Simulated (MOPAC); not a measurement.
# C2H5Ge (SMILES C=[CH][GeH2]): AM1

Aim: the adiabatic ionisation energy of C2H5Ge at AM1, from 2 runs. 

Program for the calculation: MOPAC 23.2.5.

11 further runs of the same task are left out: 11 set aside as unsound or not needed.

### 1 The structure to begin with

The species is C2H5Ge (8 atoms), meant as a doublet with charge 0. As SMILES, `C=[CH][GeH2]`. All atoms were displaced at random from a relaxed shape. The run starts from this shape.

Bond lengths: C1–C2 1.320 Å, C2–Ge3 1.930 Å, C1–H4 1.088 Å, C1–H5 1.096 Å, C2–H6 1.085 Å, Ge3–H7 1.565 Å, Ge3–H8 1.538 Å. Angles: C1–C2–Ge3 124.0°, C1–C2–H6 119.5°, Ge3–C2–H6 116.4°, C2–C1–H4 121.8°, C2–C1–H5 122.1°, C2–Ge3–H7 110.4°, C2–Ge3–H8 112.2°, H4–C1–H5 116.1°, H7–Ge3–H8 111.2°.

### 2 A geometry optimisation at AM1

mol.mop reads:

```
AM1 GNORM=0.01 DISP PRECISE CYCLES=300 MULLIK UHF THREADS=1 AUX(PRECISION=6)
job C2H5Ge

C     -0.563949 1     1.096431 1    -0.565857 1
C     -0.578631 1     0.051175 1     0.240464 1
Ge     0.999333 1    -0.929030 1     0.764008 1
H     -1.467441 1     1.659105 1    -0.791309 1
H      0.355155 1     1.444482 1    -1.051906 1
H     -1.510844 1    -0.252089 1     0.704477 1
H      2.155903 1    -0.689433 1    -0.263002 1
H      0.717758 1    -2.430636 1     0.944490 1
```

Run with:

```sh
$ mopac mol.mop
```

mol.out:

```text
MOPAC v23.2.5
AM1 CALCULATION RESULTS
[...]
 *  GNORM      - EXIT WHEN GRADIENT NORM DROPS BELOW 0.010
[...]
           Empirical Formula: C2 H5 Ge  =     8 atoms
      MOLECULAR POINT GROUP   :   C1
[...]
 CYCLE:     1 TIME:   0.008 TIME LEFT:  2.00D  GRAD.:    29.861 HEAT:  48.02748
[...]
 CYCLE:    64 TIME:   0.004 TIME LEFT:  2.00D  GRAD.:     0.009 HEAT:  45.28987
[...]
     SCF FIELD WAS ACHIEVED
[...]
                              SUM =         45.28987 KCAL/MOL = FINAL HEAT OF FORMATION
          TOTAL ENERGY            =       -405.35710 EV
          ELECTRONIC ENERGY       =      -1130.44092 EV
          CORE-CORE REPULSION     =        725.08382 EV
          COSMO AREA              =        110.77 SQUARE ANGSTROMS
          COSMO VOLUME            =         98.95 CUBIC ANGSTROMS
          GRADIENT NORM           =          0.00924          =       0.00327 PER ATOM
          IONIZATION POTENTIAL    =          8.385846 EV
          ALPHA SOMO LUMO (EV)    =         -8.386  1.154
          BETA  SOMO LUMO (EV)    =        -10.654 -1.753
          NO. OF ALPHA ELECTRONS  =          9
          NO. OF BETA  ELECTRONS  =          8
          MOLECULAR WEIGHT        =        101.6515         POINT GROUP:  Cs
[...]
                             CARTESIAN COORDINATES
   1    C       -0.568120972     1.132811578    -0.536425178
   2    C       -0.590805367     0.053635143     0.236765541
   3   Ge        0.978441304    -0.993213024     0.638288798
   4    H       -1.471236049     1.721735569    -0.757770909
   5    H        0.347532357     1.514415955    -1.008733896
   6    H       -1.508918921    -0.318284930     0.702666417
   7    H        2.329994916    -0.551094872     0.029525903
   8    H        0.786885376    -2.224733437     1.555147467
           Empirical Formula: C2 H5 Ge  =     8 atoms
      MOLECULAR POINT GROUP   :   Cs
[...]
              NET ATOMIC CHARGES AND DIPOLE CONTRIBUTIONS
  ATOM NO.   TYPE          CHARGE      No. of ELECS.   s-Pop       p-Pop
    1          C          -0.194476        4.1945     1.24662     2.94786
    2          C          -0.309905        4.3099     1.27786     3.03205
    3         Ge           0.253831        3.7462     0.91795     2.82822
    4          H           0.108770        0.8912     0.89123
    5          H           0.108228        0.8918     0.89177
    6          H           0.111104        0.8889     0.88890
    7          H          -0.038069        1.0381     1.03807
    8          H          -0.039482        1.0395     1.03948
 DIPOLE           X         Y         Z       TOTAL
 POINT-CHG.     0.635    -0.309     0.081     0.711
 HYBRID        -0.638     0.423    -0.161     0.782
 SUM           -0.003     0.114    -0.080     0.139
[...]
                    (S**2)  =    0.808343
[...]
 * JOB ENDED NORMALLY *
[...]
```

Wall time 0.3 s (1 thread of Intel Xeon Platinum 8259CL at 2.50GHz (Skylake/Cascade Lake), shared host).

Steps, from the record of the run:

```
step  energy from the first frame kept (eV)  largest force (eV/Å)
   0                                 0.0000                0.7254
   3                                -0.0455                0.5438
   6                                -0.0835                0.4797
   9                                -0.1063                0.1957
  12                                -0.1155                0.1000
  15                                -0.1173                0.0579
  18                                -0.1180                0.0194
  21                                -0.1182                0.0138
  24                                -0.1184                0.0123
  27                                -0.1184                0.0084
  30                                -0.1186                0.0109
  33                                -0.1187                0.0064
  36                                -0.1187                0.0029
  39                                -0.1187                0.0032
  42                                -0.1187                0.0020
  45                                -0.1187                0.0018
  48                                -0.1187                0.0015
  51                                -0.1187                0.0036
  54                                -0.1187                0.0008
  57                                -0.1187                0.0009
  60                                -0.1187                0.0003
  63                                -0.1187                0.0002
```

After the run. Bond lengths: C1–C2 1.328 Å, C2–Ge3 1.929 Å, C1–H4 1.101 Å, C1–H5 1.099 Å, C2–H6 1.095 Å, Ge3–H7 1.547 Å, Ge3–H8 1.547 Å. Angles: C1–C2–Ge3 123.3°, C1–C2–H6 122.6°, Ge3–C2–H6 114.2°, C2–C1–H4 122.5°, C2–C1–H5 123.2°, C2–Ge3–H7 118.3°, C2–Ge3–H8 117.0°, H4–C1–H5 114.3°, H7–Ge3–H8 124.7°.

### 3 The singlet cation: a structure relaxation at AM1

run.mop reads:

```
am1 charge=1 disp cycles=300 gnorm=0.05 aux(precision=6) threads=1
job C2H5Ge

C -0.568121 1 1.132812 1 -0.536425 1
C -0.590805 1 0.053635 1 0.236766 1
Ge 0.978441 1 -0.993213 1 0.638289 1
H -1.471236 1 1.721736 1 -0.757771 1
H 0.347532 1 1.514416 1 -1.008734 1
H -1.508919 1 -0.318285 1 0.702666 1
H 2.329995 1 -0.551095 1 0.029526 1
H 0.786885 1 -2.224733 1 1.555147 1
```

Run with:

```sh
$ mopac run.mop
```

run.out:

```text
MOPAC v23.2.5
AM1 CALCULATION RESULTS
[...]
 *  GNORM      - EXIT WHEN GRADIENT NORM DROPS BELOW 0.050
[...]
           Empirical Formula: C2 H5 Ge  =     8 atoms
      MOLECULAR POINT GROUP   :   Cs
[...]
 CYCLE:     1 TIME:   0.004 TIME LEFT:  2.00D  GRAD.:    36.904 HEAT:  231.7476
[...]
 CYCLE:    32 TIME:   0.004 TIME LEFT:  2.00D  GRAD.:     0.045 HEAT:  230.5595
[...]
     SCF FIELD WAS ACHIEVED
[...]
                              SUM =        230.55946 KCAL/MOL = FINAL HEAT OF FORMATION
          TOTAL ENERGY            =       -397.32305 EV
          ELECTRONIC ENERGY       =      -1127.68981 EV
          CORE-CORE REPULSION     =        730.36676 EV
          COSMO AREA              =        110.25 SQUARE ANGSTROMS
          COSMO VOLUME            =         98.23 CUBIC ANGSTROMS
          GRADIENT NORM           =          0.04515          =       0.01596 PER ATOM
          IONIZATION POTENTIAL    =         15.885790 EV
          HOMO LUMO ENERGIES (EV) =        -15.886 -7.636
          NO. OF FILLED LEVELS    =          8
          MOLECULAR WEIGHT        =        101.6515         POINT GROUP:  Cs
[...]
                             CARTESIAN COORDINATES
   1    C       -0.559474452     1.125262474    -0.532432049
   2    C       -0.530766911     0.032626957     0.238007165
   3   Ge        0.959944996    -0.984979349     0.636604843
   4    H       -1.494597042     1.683517631    -0.725709489
   5    H        0.330968794     1.548267576    -1.027248139
   6    H       -1.473825002    -0.317741843     0.692623902
   7    H        2.295259507    -0.544570120     0.028630013
   8    H        0.746312595    -2.198726277     1.548761757
           Empirical Formula: C2 H5 Ge  =     8 atoms
      MOLECULAR POINT GROUP   :   Cs
[...]
              NET ATOMIC CHARGES AND DIPOLE CONTRIBUTIONS
  ATOM NO.   TYPE          CHARGE      No. of ELECS.   s-Pop       p-Pop
    1          C          -0.000240        4.0002     1.26349     2.73675
    2          C          -0.639400        4.6394     1.30076     3.33864
    3         Ge           1.392270        2.6077     0.95273     1.65500
    4          H           0.164458        0.8355     0.83554
    5          H           0.132033        0.8680     0.86797
    6          H           0.165482        0.8345     0.83452
    7          H          -0.109439        1.1094     1.10944
    8          H          -0.105163        1.1052     1.10516
 DIPOLE           X         Y         Z       TOTAL
 POINT-CHG.     1.631    -0.519     0.014     1.712
 HYBRID        -0.830     0.510    -0.181     0.991
 SUM            0.802    -0.009    -0.167     0.819
[...]
 * JOB ENDED NORMALLY *
[...]
```

It took 0.14 s on 1 thread of Intel Xeon Platinum 8259CL at 2.50GHz (Skylake/Cascade Lake), shared host.

Step by step:

```
step  energy from the first frame kept (eV)  largest force (eV/Å)
   0                                 0.0000                1.3589
   2                                -0.0337                0.4097
   4                                -0.0455                0.3136
   6                                -0.0482                0.1768
   8                                -0.0505                0.1175
  10                                -0.0511                0.0364
  12                                -0.0512                0.0167
  14                                -0.0513                0.0167
  16                                -0.0514                0.0135
  18                                -0.0514                0.0079
  20                                -0.0515                0.0135
  22                                -0.0515                0.0076
  24                                -0.0515                0.0053
  26                                -0.0515                0.0015
  28                                -0.0515                0.0015
  30                                -0.0515                0.0013
  31                                -0.0515                0.0011
```

After the run. Bond lengths: C1–C2 1.337 Å, C2–Ge3 1.848 Å, C1–H4 1.106 Å, C1–H5 1.103 Å, C2–H6 1.104 Å, Ge3–H7 1.532 Å, Ge3–H8 1.533 Å. Angles: C1–C2–Ge3 126.3°, C1–C2–H6 118.6°, Ge3–C2–H6 115.2°, C2–C1–H4 122.1°, C2–C1–H5 123.7°, C2–Ge3–H7 117.3°, C2–Ge3–H8 116.9°, H4–C1–H5 114.2°, H7–Ge3–H8 125.8°.

### 4 What came out

At AM1:

| quantity | value |
| --- | --- |
| run 1, AM1: total energy at the end | -14.89660 Eh |
| run 1, AM1: dipole moment | 0.14 D |
| run 1, AM1: HOMO energy (over α and β) | -8.39 eV |
| run 1, AM1: LUMO energy (over α and β) | -1.75 eV |
| run 1, AM1: heat of formation | 45.3 kcal/mol |
| run 1, AM1: ⟨S²⟩ | 0.808 |
| singlet cation: total energy at the end | -14.60135 Eh |
| singlet cation: HOMO energy | -15.89 eV |
| singlet cation: LUMO energy | -7.64 eV |
| singlet cation: HOMO–LUMO gap | 8.25 eV |
| singlet cation: heat of formation | 230.6 kcal/mol |
| adiabatic ionisation energy (to the singlet cation, no zero-point term) | 8.034 eV |

The adiabatic ionisation energy (to the singlet cation, no zero-point term) is 8.03 eV (775 kJ/mol). The optimisation (run 1, AM1) took 63 steps and changed the energy by -0.119 eV. Mulliken charges (run 1, AM1) run from -0.43 on C2 to +0.34 on Ge3. The optimisation (singlet cation) took 31 steps and changed the energy by -0.052 eV.
